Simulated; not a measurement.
# MoWSe4: the cell at several levels of theory

It is relaxed with PBE-D3(BJ) and r2SCAN+rVV10. This is a trial cell built on a prototype, not taken from a measured structure, and it needn't be the compound's ground state.

Program: an electronic-structure code. PAW datasets, plane waves, zero pressure. Values at 0 K without nuclear motion; spin polarisation is off, and the phase may be a hypothetical one.

### Step 1. The system as given

The symmetry is P-6m2 (No. 187, hexagonal); conventional cell a = 3.284 Å, c = 13.587 Å, 21.15 Å³ an atom. Around Mo lie 6 Se at 2.51 Å; around W lie 6 Se at 2.51 Å; around Se lie 3 Mo at 2.51 Å; around Se lie 3 W at 2.51 Å.

The structure in full:

```cif
data_structure
_symmetry_space_group_name_H-M 'P 1'
_symmetry_Int_Tables_number 1
_cell_length_a 3.2837
_cell_length_b 3.2837
_cell_length_c 13.5873
_cell_angle_alpha 90.000
_cell_angle_beta 90.000
_cell_angle_gamma 120.000
_cell_volume 126.88
loop_
_atom_site_label
_atom_site_type_symbol
_atom_site_fract_x
_atom_site_fract_y
_atom_site_fract_z
_atom_site_occupancy
Mo1 Mo 0.66667 0.33333 0.00000 1
W1 W 0.33333 0.66667 0.50000 1
Se1 Se 0.33333 0.66667 0.12100 1
Se2 Se 0.66667 0.33333 0.62100 1
Se3 Se 0.33333 0.66667 0.87900 1
Se4 Se 0.66667 0.33333 0.37900 1
```

### Step 2. Relaxation with PBE-D3(BJ)

The input, input.yaml:

```yaml
crystal:
  lattice:
    - [3.28371547, 0.0, 0.0]
    - [-1.64185774, 2.84378102, 0.0]
    - [0.0, 0.0, 13.58732707]
  atoms:
    - { symbol: Mo, position: [0.66666667, 0.33333333, 0.0] }
    - { symbol: W, position: [0.33333333, 0.66666667, 0.5] }
    - { symbol: Se, position: [0.33333333, 0.66666667, 0.12100079] }
    - { symbol: Se, position: [0.66666667, 0.33333333, 0.62100079] }
    - { symbol: Se, position: [0.33333333, 0.66666667, 0.87899921] }
    - { symbol: Se, position: [0.66666667, 0.33333333, 0.37899921] }
kpoints:
  mp_grid: { grid: [12, 12, 2] }
hamiltonian:
  xc: pbe
  dispersion: d3bj
scf:
  occupations: { method: fermi_dirac, width: 0.02 }
relax:
  f_tol: 0.005
  cell: {}
```

Launch:

```
$ dft run input.yaml --threads 4 --pin off --max-ram 6451MiB --backend cpu --events-out ev --progress --plain --runs-dir out
```

The program printed (excerpt; [...] marks lines left out):

```text
Warning: RAYON_NUM_THREADS=4 ignored (pool sized by the plan → 4); use --threads N
[...]
Pseudopotentials: kind: paw
Pseudopotential: Mo, paw, valence charge 14, recommended cutoff 420 eV (normal), Mo.paw
Pseudopotential: W, paw, valence charge 14, recommended cutoff 420 eV (normal), W.paw
Pseudopotential: Se, paw, valence charge 16, recommended cutoff 420 eV (normal), Se.paw
Functional definition: PBE
[...]
Crystal: 6 atoms, lattice volume = 126.881 Å³
Basis set: ecut = 420 eV, 2541 PW (Γ), exchange–correlation on 48×48×192 points (8 copies of the dense FFT grid, shifted against one another)
Bands: 56, of which v1, the nominal top of the filled ones, is band 46 counted from 1 (45 counted from 0)
Symmetry: 12 space group operations
Space group: P-6m2 (ITA 187), of the structure as read, at distance tolerance 5.0e-5 Å
k-points: 38 of 288 (time reversal used)
[...]
SCF iter   1: F=—  HF=-37223.453934 eV  |F-HF|=—  |Δ(HF+E_count)|=         —  Δρ=4.61e-3  dr2=2.07e-2  ethr=1.77e-3  ⟨swp⟩=6.5  Hψ=7774  notcnv=0  defer=3
[...]
relax step   1: F+E_penalty+E_count = -37223.46393992 eV  Δ(F+E_penalty+E_count) = +0.000e0 eV  max|allowed force component| = 8.334e-1 eV/Å  Δτ_max = 0.0000 Å  P = +2.100 GPa  Ω = 126.881 Å³  (9 SCF iters, dr2 threshold 1.00e-7 eV, accepted)
[...]
SCF converged after 5 iterations
Free energy (F): -37223.592139 eV
[...]
E sigma→0 (E₀):  -37223.592139 eV
Fermi energy:    13.491104 eV
[...]
--- Forces (eV/Å), atoms counted from 1 ---
  atom   1  Mo    -0.00000000    -0.00000000     0.00000000
  atom   2  W      0.00000000     0.00000000     0.00000000
  atom   3  Se     0.00000000     0.00000000    -0.00000854
  atom   4  Se    -0.00000000    -0.00000000     0.00007533
  atom   5  Se     0.00000000     0.00000000     0.00000854
  atom   6  Se    -0.00000000    -0.00000000    -0.00007533
[...]
--- Stress (GPa, compression-positive) ---
       -0.000610       0.000000       0.000000
        0.000000      -0.000610       0.000000
        0.000000       0.000000      -0.001578
  P = ⅓ Tr σ = -0.0009 GPa (-0.009 kbar)
--- Relaxed structure (8 steps of the walk, 7 accepted, 2 SCFs on fresh bases) ---
  F+E_penalty+E_count = -37223.59213879 eV   max|allowed force component| = 7.533e-5 eV/Å   (the final SCF, on the basis selected at the relaxed cell)
  cell:  # Å, volume = 118.7568 Å³
    - [3.2780381509483325, 2.88176023656259e-9, 0.0]
    - [-1.639019077969844, 2.838864311854944, 0.0]
    - [0.0, 0.0, 12.761446054930408]
  atoms:
    - { symbol: Mo, position: [0.6666666666666665, 0.3333333333333333, 3.2583000675367387e-20] }
    - { symbol: W, position: [0.3333333333333333, 0.6666666666666665, 0.49999999999999994] }
    - { symbol: Se, position: [0.3333333333333333, 0.6666666666666665, 0.1311235137023224] }
    - { symbol: Se, position: [0.6666666666666665, 0.3333333333333333, 0.6320400548721489] }
    - { symbol: Se, position: [0.3333333333333333, 0.6666666666666665, 0.8688764862976774] }
    - { symbol: Se, position: [0.6666666666666665, 0.3333333333333333, 0.367959945127851] }
```

It took 50 s on 4 threads of Arm Neoverse V2, shared host; peak memory 0.58 GiB.

Ionic steps:

```csv
step,energy change (meV/atom),largest force (eV/Å),pressure (GPa),volume (Å³/atom)
1,0.0,0.8334,2.10,21.147
2,-2.6,0.8479,-1.38,19.512
3,-20.9,0.1463,-0.81,19.958
4,-21.6,0.0078,0.06,19.749
5,-21.6,0.0050,0.01,19.801
6,-21.4,0.0051,0.01,19.801
7*,-21.4,0.0132,-0.07,19.801
8,-21.4,0.0031,-0.03,19.801
9,-21.4,0.0001,0.00,19.793
10,-21.4,0.0001,0.00,19.793
```

A star marks a trial step that the optimiser took back.

Step 6 solves the same cell on a plane-wave basis chosen anew, so the energy can jump there without a move.

The table lists every geometry solved, with passes on a fresh basis, whose energies don't compare exactly with the rows above.

```
                       before   after   change
                a (Å)   3.284   3.278  -0.17 %
                c (Å)  13.587  12.761  -6.08 %
     volume (Å³/atom)  21.147  19.793  -6.40 %
shortest distance (Å)   2.509   2.526  +0.67 %
          space group   P-6m2   P-6m2     same
```

[end of part 1 of 2]
